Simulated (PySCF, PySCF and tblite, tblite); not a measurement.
# C₇H₈Br+: a path driven as a shift of bonds, and NMR exchange

Aim: the barrier and rate of a shift of bonds in C₇H₈Br+ (`C#C[C@@H]1[C+](C)C[C@H]1Br`), and what it does to NMR lines.

Programs: PySCF 2.14.0 with density-fitted response routines of our own, and tblite 0.8.0. All values are computed, except where a source is named. Atoms count from 0 throughout.

### 1 The molecule as given

16 atoms, charge 1, multiplicity 1; geometry from: force field or distance geometry start.

Bonds of the start (Å): C0–C1 1.22, C0–H8 1.06, C1–C2 1.43, C2–C3 1.49, C2–C6 1.55, C2–H9 1.10, C3–C4 1.46, C3–C5 1.48, C4–H10 1.09, C4–H11 1.09, C4–H12 1.09, C5–C6 1.54, C5–H13 1.09, C5–H14 1.10, C6–Br7 1.93, C6–H15 1.11.

### 2 GFN2-xTB relaxation, start minimum

The job: settings as JSON, then the geometry in Å.

```
{"job": {"xc": "GFN2-xTB", "basis": "xTB", "kind": "relax"}, "charge": 1, "multiplicity": 1}
C      2.937800    -0.813400     0.391600
C      1.771700    -0.690500     0.065400
C      0.398500    -0.563400    -0.310600
C     -0.248400     0.661200     0.234000
C     -0.279300     1.950600    -0.458600
C     -1.467500    -0.091500     0.607700
C     -0.625100    -1.375500     0.515300
Br    -1.464900    -2.863000    -0.388100
H      3.957100    -0.913900     0.675300
H      0.241000    -0.628000    -1.396300
H      0.734600     2.328700    -0.616400
H     -0.837300     2.688400     0.120400
H     -0.762800     1.856600    -1.434800
H     -2.268700     0.015800    -0.121300
H     -1.843600     0.148700     1.612200
H     -0.250700    -1.701800     1.511300
```

Launch:

```console
$ OMP_NUM_THREADS=1 python ens_run.py task.json out
```

This one command runs the whole study; its stages follow in the order run.

Log:

```text
step      E/eV     max force
  0    -613.35515    4.357
  1    -613.56831    6.939
  2    -613.80412    2.627
  3    -613.94281    0.691
  4    -613.98720    0.523
  5    -614.00873    0.570
  6    -614.03964    0.515
  7    -614.07656    0.465
  8    -614.10967    0.404
  9    -614.13046    0.339
 10    -614.14496    0.340
 11    -614.15625    0.373
 12    -614.16606    0.253
 13    -614.17316    0.212
 14    -614.17799    0.166
 15    -614.18185    0.125
 16    -614.18458    0.085
 17    -614.18596    0.083
 18    -614.18688    0.082
 19    -614.18795    0.082
 20    -614.18916    0.082
 21    -614.19025    0.076
 22    -614.19105    0.064
 23    -614.19169    0.082
 24    -614.19231    0.078
 25    -614.19299    0.082
 26    -614.19369    0.075
 27    -614.19433    0.052
 28    -614.19486    0.056
 29    -614.19532    0.055
 30    -614.19583    0.072
 31    -614.19651    0.079
 32    -614.19732    0.072
 33    -614.19803    0.054
 34    -614.19854    0.063
 35    -614.19902    0.065
 36    -614.19978    0.085
 37    -614.20105    0.120
 38    -614.20263    0.121
 39    -614.20376    0.077
 40    -614.20436    0.057
 41    -614.20477    0.045
 42    -614.20511    0.047
 43    -614.20542    0.047
 44    -614.20568    0.043
 45    -614.20586    0.037
 46    -614.20598    0.027
 47    -614.20608    0.022
 48    -614.20615    0.020
 49    -614.20621    0.018
 50    -614.20626    0.017
 51    -614.20631    0.020
 52    -614.20638    0.026
 53    -614.20649    0.033
 54    -614.20663    0.034
 55    -614.20676    0.036
 56    -614.20686    0.030
 57    -614.20696    0.028
 58    -614.20710    0.029
 59    -614.20726    0.027
 60    -614.20741    0.024
 61    -614.20751    0.027
 62    -614.20760    0.024
 63    -614.20769    0.025
 64    -614.20779    0.022
 65    -614.20786    0.062
 66    -614.20793    0.054
 67    -614.20799    0.026
 68    -614.20812    0.026
 69    -614.20821    0.039
 70    -614.20838    0.046
 71    -614.20854    0.045
 72    -614.20870    0.026
 73    -614.20882    0.028
 74    -614.20893    0.027
 75    -614.20908    0.039
 76    -614.20932    0.048
 77    -614.20962    0.039
 78    -614.20989    0.033
 79    -614.21005    0.030
 80    -614.21017    0.028
 81    -614.21032    0.038
 82    -614.21054    0.032
 83    -614.21082    0.036
 84    -614.21101    0.041
 85    -614.21124    0.037
 86    -614.21161    0.055
 87    -614.21221    0.073
 88    -614.21279    0.085
 89    -614.21305    0.087
 90    -614.21351    0.048
 91    -614.21378    0.044
 92    -614.21430    0.051
 93    -614.21484    0.058
 94    -614.21538    0.063
 95    -614.21574    0.039
 96    -614.21589    0.037
 97    -614.21580    0.066
 98    -614.21610    0.031
 99    -614.21622    0.024
100    -614.21648    0.026
101    -614.21652    0.015
102    -614.21656    0.017
103    -614.21659    0.016
104    -614.21665    0.025
105    -614.21669    0.023
106    -614.21673    0.013
107    -614.21675    0.012
108    -614.21677    0.011
109    -614.21680    0.014
110    -614.21685    0.016
111    -614.21691    0.022
112    -614.21699    0.024
113    -614.21709    0.026
114    -614.21721    0.029
115    -614.21739    0.036
116    -614.21764    0.063
117    -614.21795    0.084
118    -614.21646    0.229
119    -614.21836    0.063
120    -614.21856    0.053
121    -614.21884    0.135
122    -614.21936    0.030
123    -614.21958    0.030
124    -614.21973    0.132
125    -614.22024    0.028
126    -614.22044    0.026
127    -614.22078    0.083
128    -614.22105    0.057
129    -614.22122    0.036
130    -614.22148    0.034
131    -614.22157    0.025
132    -614.22166    0.029
133    -614.22169    0.016
134    -614.22172    0.013
135    -614.22175    0.016
136    -614.22178    0.011
137    -614.22179    0.009
138    -614.22180    0.009
139    -614.22180    0.007
140    -614.22181    0.009
141    -614.22182    0.006
142    -614.22182    0.008
143    -614.22183    0.007
144    -614.22184    0.008
145    -614.22185    0.011
146    -614.22187    0.011
147    -614.22189    0.010
148    -614.22190    0.010
149    -614.22191    0.009
150    -614.22192    0.011
151    -614.22194    0.013
152    -614.22196    0.012
153    -614.22196    0.006
154    -614.22197    0.004
155    -614.22197    0.004
156    -614.22198    0.005
157    -614.22198    0.004
158    -614.22198    0.003
159    -614.22198    0.002
```

The energy fell by 0.867 eV, and the atoms moved 0.45 Å (root mean square).

### 3 Relaxed scan, to the middle

The job: settings as JSON, then the geometry in Å.

```
{"job": {"xc": "GFN2-xTB", "basis": "xTB", "coordinate": [["d", [6, 5], 1], ["d", [6, 3], -1]], "kind": "drive"}, "charge": 1, "multiplicity": 1}
C      2.918109    -0.632928     0.114263
C      1.744476    -0.622725    -0.123299
C      0.319252    -0.631355    -0.353451
C     -0.477837     0.586103    -0.144057
C     -0.177416     1.971151    -0.337130
C     -1.562870    -0.116239     0.535402
C     -0.675442    -1.374261     0.598926
Br    -1.460797    -3.038522    -0.075142
H      3.949105    -0.656988     0.320218
H      0.165264    -1.005800    -1.377654
H      0.645756     2.251959     0.337052
H     -1.026326     2.626252    -0.151475
H      0.255437     2.143074    -1.328739
H     -2.470545    -0.247271    -0.065202
H     -1.901877     0.327547     1.476204
H     -0.251888    -1.571054     1.581372
```

Log:

```text
point  coordinate     E/eV
  0     -0.458     -614.17587
  1     -0.311     -614.08181
  2     -0.178     -614.00286
  3     -0.057     -613.88948
```

The highest point is number 3, 6.6 kcal/mol above the first.

### 4 Relaxed scan, from the middle, back

The job: settings as JSON, then the geometry in Å.

```
{"job": {"xc": "GFN2-xTB", "basis": "xTB", "coordinate": [["d", [6, 5], 1], ["d", [6, 3], -1]], "kind": "drive"}, "charge": 1, "multiplicity": 1}
C      2.914315    -0.557533    -0.245247
C      1.727495    -0.616684    -0.403464
C      0.311210    -0.714851    -0.563194
C     -0.533705     0.439331    -0.304499
C     -0.018396     1.734453     0.142334
C     -1.844362    -0.060513     0.004713
C     -0.634564    -0.936560     0.690968
Br    -1.173142    -2.840865     0.879223
H      3.957560    -0.521596    -0.120811
H      0.026344    -1.406613    -1.354260
H      0.911220     1.642385     0.704129
H     -0.751579     2.311226     0.700632
H      0.240650     2.295622    -0.762283
H     -2.382424    -0.698375    -0.686098
H     -2.489104     0.554904     0.620493
H     -0.273052    -0.617213     1.664075
```

Log:

```text
point  coordinate     E/eV
  0     -0.160     -613.99081
  1     -0.217     -614.03238
  2     -0.274     -614.06606
  3     -0.337     -614.09796
  4     -0.406     -614.13706
  5     -0.470     -614.18221
  6     -0.512     -614.20064
  7     -0.565     -614.22074
```

### 5 Relaxed scan, from the middle, on

job is that of step 4.

Log:

```text
point  coordinate     E/eV
  0     -0.041     -613.87085
  1      0.029     -613.78106
  2      0.097     -613.67919
  3      0.180     -613.55637
  4      0.277     -613.42815
  5      0.428     -613.36329
  6      0.528     -613.43713
  7      0.607     -613.50435
```

The highest point is number 5, 11.7 kcal/mol above the first.

### 6 Nudged elastic band, leg 1

The job: settings as JSON, then the geometry in Å.

```
{"job": {"xc": "GFN2-xTB", "basis": "xTB", "kind": "neb"}, "charge": 1, "multiplicity": 1}
C      2.910748    -0.644794     0.110093
C      1.737329    -0.632478    -0.128201
C      0.311855    -0.634352    -0.358002
C     -0.476216     0.588512    -0.144556
C     -0.167692     1.970868    -0.343519
C     -1.561298    -0.106597     0.541877
C     -0.685159    -1.372916     0.594917
Br    -1.490095    -3.024843    -0.086832
H      3.941664    -0.670712     0.316262
H      0.155440    -1.005614    -1.382937
H      0.679699     2.242391     0.303805
H     -1.004535     2.634542    -0.135459
H      0.237405     2.138231    -1.347936
H     -2.476267    -0.226264    -0.050045
H     -1.886705     0.337066     1.487588
H     -0.259680    -1.580221     1.574396
```

Log:

```text
image   E - E0 / eV
  0       0.0000
  1       0.0319
  2       0.1156
  3       0.2582
  4       0.8632
  5       0.5277
  6       0.4334
```

The run did not converge, so its numbers are no properties of the molecule.

### 7 Saddle search, leg 1

The job: settings as JSON, then the geometry in Å.

```
{"job": {"xc": "GFN2-xTB", "basis": "xTB", "kind": "saddle"}, "charge": 1, "multiplicity": 1}
C      2.916384    -0.435075    -0.420806
C      1.731798    -0.602120    -0.459953
C      0.313416    -0.833686    -0.512438
C     -0.595252     0.362969    -0.264782
C     -0.016282     1.644575     0.199984
C     -1.934717     0.113019    -0.319126
C     -0.399686    -1.135281     0.756597
Br    -1.398029    -2.691814     1.031816
H      3.959057    -0.306357    -0.399309
H      0.031228    -1.471848    -1.349371
H      0.947828     1.508423     0.683938
H     -0.690665     2.186058     0.858629
H      0.155667     2.264222    -0.682731
H     -2.349166    -0.778099    -0.765476
H     -2.648306     0.875965    -0.036729
H     -0.023277    -0.700951     1.679757
```

Log:

```text
step      E/eV     max force
  0    -613.36329   0.3894
  1    -613.35900   0.1746
  2    -613.35822   0.1027
  3    -613.35861   0.0081
  4    -613.35836   0.0679
  5    -613.35869   0.0107
  6    -613.35870   0.0024
lowest wavenumbers (cm-1): -340.5 103.0 114.2 145.7 166.6 203.8
```

Point group C1; 1 imaginary mode, 340i cm⁻¹, carried by C6, C5, H14, C3. Steps downhill from it reached both ends.

### 8 DFT refinement, start: PBE0-D3(BJ)/def2-SVP

The job: settings as JSON, then the geometry in Å.

```
{"job": {"xc": "PBE0", "basis": "def2-SVP", "kind": "refine"}, "charge": 1, "multiplicity": 1}
C      2.918109    -0.632928     0.114263
C      1.744476    -0.622725    -0.123299
C      0.319252    -0.631355    -0.353451
C     -0.477837     0.586103    -0.144057
C     -0.177416     1.971151    -0.337130
C     -1.562870    -0.116239     0.535402
C     -0.675442    -1.374261     0.598926
Br    -1.460797    -3.038522    -0.075142
H      3.949105    -0.656988     0.320218
H      0.165264    -1.005800    -1.377654
H      0.645756     2.251959     0.337052
H     -1.026326     2.626252    -0.151475
H      0.255437     2.143074    -1.328739
H     -2.470545    -0.247271    -0.065202
H     -1.901877     0.327547     1.476204
H     -0.251888    -1.571054     1.581372
```

Log:

```text
step      E/eV     max force
  0    -77394.03344   1.1455
  1    -77394.15210   0.2369
  2    -77394.16342   0.2647
  3    -77394.16426   0.2255
  4    -77394.16850   0.1909
  5    -77394.16895   0.3989
  6    -77394.16612   0.4572
  7    -77394.17379   0.1164
  8    -77394.17458   0.1235
  9    -77394.17563   0.1509
 10    -77394.17643   0.1315
 11    -77394.17692   0.0683
 12    -77394.17725   0.0560
 13    -77394.17747   0.0456
 14    -77394.17758   0.0260
 15    -77394.17765   0.0412
 16    -77394.17770   0.0233
 17    -77394.17774   0.0202
 18    -77394.17777   0.0132
```

Run time: 11 min. Hardware: 1 thread of Arm Neoverse N1, shared host; peak memory 0.73 GiB.

Relaxing gained 0.144 eV and moved the atoms by 0.27 Å on average (rms).

DFT refinement, saddle of leg 1: PBE0-D3(BJ)/def2-SVP:

The job: settings as JSON, then the geometry in Å.

```
{"job": {"xc": "PBE0", "basis": "def2-SVP", "kind": "refine"}, "charge": 1, "multiplicity": 1}
C      2.925048    -0.440272    -0.417772
C      1.739699    -0.601137    -0.468286
C      0.320338    -0.820578    -0.538270
C     -0.585870     0.357107    -0.277816
C     -0.015094     1.640618     0.193252
C     -1.934186     0.092227    -0.289828
C     -0.436780    -1.082508     0.728632
Br    -1.385938    -2.689075     1.021746
H      3.968039    -0.310531    -0.390592
H      0.041962    -1.475369    -1.363011
H      0.915435     1.499781     0.738915
H     -0.720048     2.211736     0.792599
H      0.229012     2.229603    -0.693907
H     -2.362450    -0.766461    -0.784786
H     -2.638541     0.820909     0.089754
H     -0.060625    -0.666050     1.659370
```

Log:

```text
step      E/eV     max force
  0    -77393.65766   1.1266
  1    -77393.73503   0.3603
  2    -77393.73949   0.0882
  3    -77393.73902   0.2021
  4    -77393.74064   0.0509
  5    -77393.74086   0.0922
  6    -77393.74100   0.0159
  7    -77393.74100   0.0641
  8    -77393.74111   0.0127
```

It took 5.4 min on 1 thread of Arm Neoverse N1, shared host; peak memory 0.69 GiB.

The energy fell by 0.083 eV, and the atoms moved 0.08 Å (root mean square).

### 9 DFT refinement, end: PBE0-D3(BJ)/def2-SVP

The job: settings as JSON, then the geometry in Å.

```
{"job": {"xc": "PBE0", "basis": "def2-SVP", "kind": "refine"}, "charge": 1, "multiplicity": 1}
C      2.802185    -0.280858    -0.704686
C      1.664413    -0.623613    -0.505434
C      0.348833    -1.061386    -0.286843
C     -0.704827     0.217692     0.133400
C     -0.090145     1.509387     0.580699
C     -1.786350     0.190017    -0.689716
C     -0.307042    -1.042626     1.003323
Br    -1.647190    -2.346488     1.435089
H      3.806438    -0.015193    -0.881320
H     -0.054605    -1.707668    -1.060583
H      0.924588     1.375246     0.945199
H     -0.689524     1.930272     1.388071
H     -0.071036     2.232094    -0.231997
H     -2.276002    -0.727289    -0.982341
H     -2.210811     1.106671    -1.072296
H      0.257567    -0.743438     1.880883
```

Log:

```text
step      E/eV     max force
  0    -77393.92373   1.1491
  1    -77394.04711   0.6193
  2    -77394.09967   0.3651
  3    -77394.12207   0.2899
  4    -77394.12142   0.2233
  5    -77394.12703   0.1067
  6    -77394.12638   0.2542
  7    -77394.12853   0.1502
  8    -77394.12863   0.1615
  9    -77394.12970   0.0576
 10    -77394.12993   0.1286
 11    -77394.13021   0.0367
 12    -77394.13029   0.0135
```

Run time: 8.2 min. Hardware: 1 thread of Arm Neoverse N1, shared host; peak memory 0.69 GiB.

The energy fell by 0.207 eV, and the atoms moved 0.17 Å (root mean square).

### 10 Shieldings, start: PBE0/pcSseg-1 in acetone

The job: settings as JSON, then the geometry in Å.

```
{"job": {"kind": "nmr", "xc": "PBE0", "basis": "pcSseg-1", "solvent": "acetone", "pop": false}, "charge": 1, "multiplicity": 1}
C      2.949674    -0.633812    -0.103243
C      1.745287    -0.635206    -0.215613
C      0.311165    -0.644287    -0.336143
C     -0.499841     0.574168    -0.164400
C     -0.127170     1.956887    -0.233984
C     -1.648764    -0.138121     0.412672
C     -0.690945    -1.318366     0.674192
Br    -1.285976    -3.079318     0.269385
H      4.023300    -0.643435    -0.002869
H     -0.003126    -1.035643    -1.335565
H      0.443293     2.111576     0.715617
H     -0.972481     2.657552    -0.233309
H      0.619831     2.145486    -1.022500
H     -2.414199    -0.362971    -0.358624
H     -2.171973     0.356643     1.248383
H     -0.285674    -1.302210     1.693291
```

Log:

```text
coarse grid: 63368 points
cycle   1  E = -2844.3901607141  dE =  1.651e-01  |g| = 8.060e-01  |ddm| = 3.948e+00
cycle   2  E = -2844.3476770885  dE =  4.248e-02  |g| = 6.947e-01  |ddm| = 1.156e+00
cycle   3  E = -2844.4335665992  dE = -8.589e-02  |g| = 2.781e-01  |ddm| = 8.392e-01
cycle   4  E = -2844.4513461791  dE = -1.778e-02  |g| = 9.541e-02  |ddm| = 2.736e-01
cycle   5  E = -2844.4531954796  dE = -1.849e-03  |g| = 2.921e-02  |ddm| = 7.988e-02
cycle   6  E = -2844.4533864256  dE = -1.909e-04  |g| = 5.414e-03  |ddm| = 2.658e-02
cycle   7  E = -2844.4533922004  dE = -5.775e-06  |g| = 1.625e-03  |ddm| = 7.372e-03
final grid: 134512 points
cycle   8  E = -2844.4533581574  dE =  4.232e-07  |g| = 2.259e-03  |ddm| = 4.840e-03
cycle   9  E = -2844.4533568499  dE =  1.307e-06  |g| = 3.288e-03  |ddm| = 4.968e-03
cycle  10  E = -2844.4533593760  dE = -2.526e-06  |g| = 1.644e-04  |ddm| = 2.928e-03
cycle  11  E = -2844.4533593821  dE = -6.104e-09  |g| = 3.495e-05  |ddm| = 1.618e-04
cycle  12  E = -2844.4533593824  dE = -2.533e-10  |g| = 2.182e-05  |ddm| = 4.788e-05
converged SCF energy = -2844.4533593824

GIAO shielding tensors (ppm)
atom      isotropic    diamagn.    paramagn.     s11        s22        s33       span
  0 C       92.703     258.033    -165.330     16.858     30.579    230.671    213.812
  1 C      109.057     252.415    -143.358     12.182     19.473    295.515    283.333
  2 C      112.217     253.693    -141.475     87.946    107.577    141.129     53.182
  3 C     -168.226     265.068    -433.294   -349.885   -296.204    141.411    491.296
  4 C      136.205     249.871    -113.666     88.909    150.298    169.408     80.499
  5 C      115.829     252.538    -136.709     94.277    113.355    139.856     45.579
  6 C      136.405     249.410    -113.005    102.439    145.018    161.758     59.319
  7 Br    2046.749    3120.294   -1073.545   1572.447   1638.907   2928.894   1356.447
  8 H       27.709      32.343      -4.634     22.776     23.259     37.091     14.315
  9 H       26.004      25.995       0.009     20.783     27.839     29.389      8.606
 10 H       27.351      26.465       0.886     23.680     25.901     32.471      8.791
 11 H       26.698      25.968       0.730     23.282     25.812     31.001      7.720
 12 H       26.466      27.003      -0.537     22.906     26.423     30.070      7.164
 13 H       26.523      26.712      -0.188     21.795     27.007     30.768      8.973
 14 H       26.336      28.053      -1.717     22.533     25.333     31.141      8.608
 15 H       26.843      29.099      -2.257     21.669     24.789     34.071     12.402
```

Wall time 54 s (1 thread of Arm Neoverse N1, shared host); peak memory 1 GiB.

This run: HOMO -8.53 eV, LUMO -4.38 eV.

(Continued in part 2 of 2.)
